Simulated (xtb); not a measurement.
# [BSiH6O2]− (SMILES O[BH2-]O[SiH3]): GFN2-xTB

Aim: the energy change on altering one bond length of [BSiH6O2]− at GFN2-xTB, from 2 runs. 

The results are computed with xtb 6.7.1.

2 further runs of the same task are left out: 2 set aside as unsound or not needed.

**1. The molecule**

The species is [BSiH6O2]− (10 atoms), meant as a singlet with charge -1. As SMILES, `O[BH2-]O[SiH3]`. Geometry: relaxed at GFN2-xTB. This is one conformer, not always the lowest.

Bond lengths: O1–B2 1.464 Å, B2–O3 1.512 Å, O3–Si4 1.556 Å, O1–H5 0.957 Å, B2–H6 1.236 Å, B2–H7 1.211 Å, Si4–H8 1.482 Å, Si4–H9 1.485 Å, Si4–H10 1.488 Å. Some angles: O1–B2–O3 108.4°, B2–O3–Si4 140.3°, O1–B2–H6 112.1°, O1–B2–H7 108.8°, O3–B2–H6 106.5°, O3–B2–H7 109.3°, B2–O1–H5 106.7°, O3–Si4–H8 106.1°, O3–Si4–H9 116.4°, O3–Si4–H10 115.8°.

**2. Energy and forces at GFN2-xTB**

File input.xyz:

```xyz
10
BH6O2Si
O     -1.242840     1.383080    -1.517160
B     -0.121950     1.124350    -0.611580
O     -0.311940    -0.242330     0.005720
Si     0.366670    -1.200030     1.026620
H     -1.279050     0.647060    -2.128330
H      0.959360     1.092880    -1.208870
H     -0.125750     1.961720     0.263010
H     -0.486580    -2.410700     1.084960
H      0.507110    -0.693800     2.415810
H      1.734970    -1.662230     0.669820
```

Started as:

```
xtb --grad --gfn2 --chrg -1 -- input.xyz > out.txt 2> xtb.err
```

Output:

```text
* xtb version 6.7.1
[...]
          :  # basis functions                  28          :
[...]
          :  # electrons                        26          :
[...]
          :  Hamiltonian                  GFN2-xTB          :
[...]
          :  net charge                         -1          :
          :  unpaired electrons                  0          :
[...]
   *** convergence criteria satisfied after 12 iterations ***
[...]
         ::                     SUMMARY                     ::
         :::::::::::::::::::::::::::::::::::::::::::::::::::::
         :: total energy             -14.488807781510 Eh    ::
         :: gradient norm              0.000857551237 Eh/a0 ::
         :: HOMO-LUMO gap              5.446692635678 eV    ::
         ::.................................................::
         :: SCC energy               -14.577503404305 Eh    ::
         :: -> isotropic ES            0.212676122056 Eh    ::
         :: -> anisotropic ES          0.002756206053 Eh    ::
         :: -> anisotropic XC         -0.000571978785 Eh    ::
         :: -> dispersion             -0.007114972214 Eh    ::
         :: repulsion energy           0.088695622795 Eh    ::
         :: add. restraining           0.000000000000 Eh    ::
         :: total charge              -1.000000000000 e     ::
         :::::::::::::::::::::::::::::::::::::::::::::::::::::
[...]
        13        2.0000           -0.1803717              -4.9082 (HOMO)
        14                          0.0197905               0.5385 (LUMO)
[...]
     #   Z          covCN         q      C6AA      α(0)
     1   8 O        1.586    -0.604    25.301     6.788
     2   5 B        3.395     0.408    15.537     6.570
     3   8 O        1.543    -0.465    22.232     6.361
     4  14 Si       3.524     0.469   100.533    19.354
     5   1 H        0.806     0.234     0.956     1.536
     6   1 H        0.904    -0.277    18.904     6.802
     7   1 H        0.921    -0.240    14.339     5.922
     8   1 H        0.913    -0.185     9.738     4.881
     9   1 H        0.912    -0.169     8.761     4.630
    10   1 H        0.911    -0.172     8.902     4.667
[...]
     #   Z sym  total        # sym  WBO       # sym  WBO       # sym  WBO
 ---------------------------------------------------------------------------
     1   8 O    1.878 --     5 H    0.931     2 B    0.887
     2   5 B    3.413 --     7 H    0.913     6 H    0.888     1 O    0.887
                             3 O    0.704
     3   8 O    2.309 --     4 Si   1.486     2 B    0.704
     4  14 Si   4.147 --     3 O    1.486     9 H    0.875    10 H    0.874
                             8 H    0.866
     5   1 H    0.945 --     1 O    0.931
     6   1 H    0.923 --     2 B    0.888
     7   1 H    0.943 --     2 B    0.913
     8   1 H    0.966 --     4 Si   0.866
     9   1 H    0.971 --     4 Si   0.875
    10   1 H    0.971 --     4 Si   0.874
 ---------------------------------------------------------------------------
[...]
molecular dipole:
                 x           y           z       tot (Debye)
 q only:        0.357      -1.131       0.365
   full:        0.367      -1.232       0.216       3.313
molecular quadrupole (traceless):
[...]
          | TOTAL ENERGY              -14.488807781510 Eh   |
          | GRADIENT NORM               0.000857551237 Eh/α |
          | HOMO-LUMO GAP               5.446692635678 eV   |
           -------------------------------------------------
[...]
```

Standard error:

```text
normal termination of xtb
```

Run time: 0.03 s. Hardware: 1 thread of Intel Xeon 6975P-C (Granite Rapids), shared host.

**3. The distorted shape at the same level**

File geom.xyz:

```xyz
10
start
O     -1.92697700     1.61417600    -1.33876300
B     -0.80608700     1.35544600    -0.43318300
O     -0.99607700    -0.01123400     0.18411700
Si    -0.31746700    -0.96893400     1.20501700
H     -1.96318700     0.87815600    -1.94993300
H      0.27522300     1.32397600    -1.03047300
H     -0.80988700     2.19281600     0.44140700
H     -1.17071700    -2.17960400     1.26335700
H     -0.17702700    -0.46270400     2.59420700
H      1.73497000    -1.66223000     0.66982000
```

Started as:

```
xtb geom.xyz --grad --chrg -1 --json > run.log 2> xtb.err
```

Output (excerpt; [...] marks lines left out):

```text
* xtb version 6.7.1
[...]
          :  # basis functions                  28          :
[...]
          :  # electrons                        26          :
[...]
          :  Hamiltonian                  GFN2-xTB          :
[...]
          :  net charge                         -1          :
          :  unpaired electrons                  0          :
[...]
   *** convergence criteria satisfied after 13 iterations ***
[...]
         ::                     SUMMARY                     ::
         :::::::::::::::::::::::::::::::::::::::::::::::::::::
         :: total energy             -14.444482188968 Eh    ::
         :: gradient norm              0.050717046562 Eh/a0 ::
         :: HOMO-LUMO gap              3.373715307070 eV    ::
         ::.................................................::
         :: SCC energy               -14.525612110063 Eh    ::
         :: -> isotropic ES            0.208657528792 Eh    ::
         :: -> anisotropic ES          0.004341054493 Eh    ::
         :: -> anisotropic XC          0.001012893925 Eh    ::
         :: -> dispersion             -0.009665328472 Eh    ::
         :: repulsion energy           0.081129921094 Eh    ::
         :: add. restraining           0.000000000000 Eh    ::
         :: total charge              -1.000000000000 e     ::
         :::::::::::::::::::::::::::::::::::::::::::::::::::::
[...]
        13        2.0000           -0.1932974              -5.2599 (HOMO)
        14                         -0.0693156              -1.8862 (LUMO)
[...]
molecular dipole:
                 x           y           z       tot (Debye)
 q only:        0.369      -1.005       0.262
   full:        0.458      -1.201       0.173       3.297
molecular quadrupole (traceless):
[...]
          | TOTAL ENERGY              -14.444482188968 Eh   |
          | GRADIENT NORM               0.050717046562 Eh/α |
          | HOMO-LUMO GAP               3.373715307070 eV   |
           -------------------------------------------------
[...]
```

Standard error:

```text
normal termination of xtb
```

Wall time 0.03 s (1 thread of Intel Xeon 6975P-C (Granite Rapids), shared host).

**4. Summary of results**

Level: GFN2-xTB.

```
                                                           quantity          value
                                          first shape: total energy   -14.48881 Eh
                                           first shape: HOMO energy       -4.91 eV
                                           first shape: LUMO energy        0.54 eV
                                         first shape: HOMO–LUMO gap        5.45 eV
                                     first shape: dispersion energy  -18.68 kJ/mol
                              first shape: largest force on an atom     0.029 eV/Å
                        first shape: mean polarisability (D4 model)     67.5 bohr³
                                      distorted shape: total energy   -14.44448 Eh
                                       distorted shape: HOMO energy       -5.26 eV
                                       distorted shape: LUMO energy       -1.89 eV
                                     distorted shape: HOMO–LUMO gap        3.37 eV
                                 distorted shape: dispersion energy  -25.38 kJ/mol
                          distorted shape: largest force on an atom     2.134 eV/Å
                    distorted shape: mean polarisability (D4 model)     91.1 bohr³
energy change with the Si4–H10 bond stretched from 1.488 to 2.232 Å       1.206 eV
```

What this shows: With the Si4–H10 bond stretched from 1.488 to 2.232 Å the energy rises by 1.21 eV (116 kJ/mol). Mulliken charges (distorted shape) run from -0.60 on O1 to +0.51 on Si4.
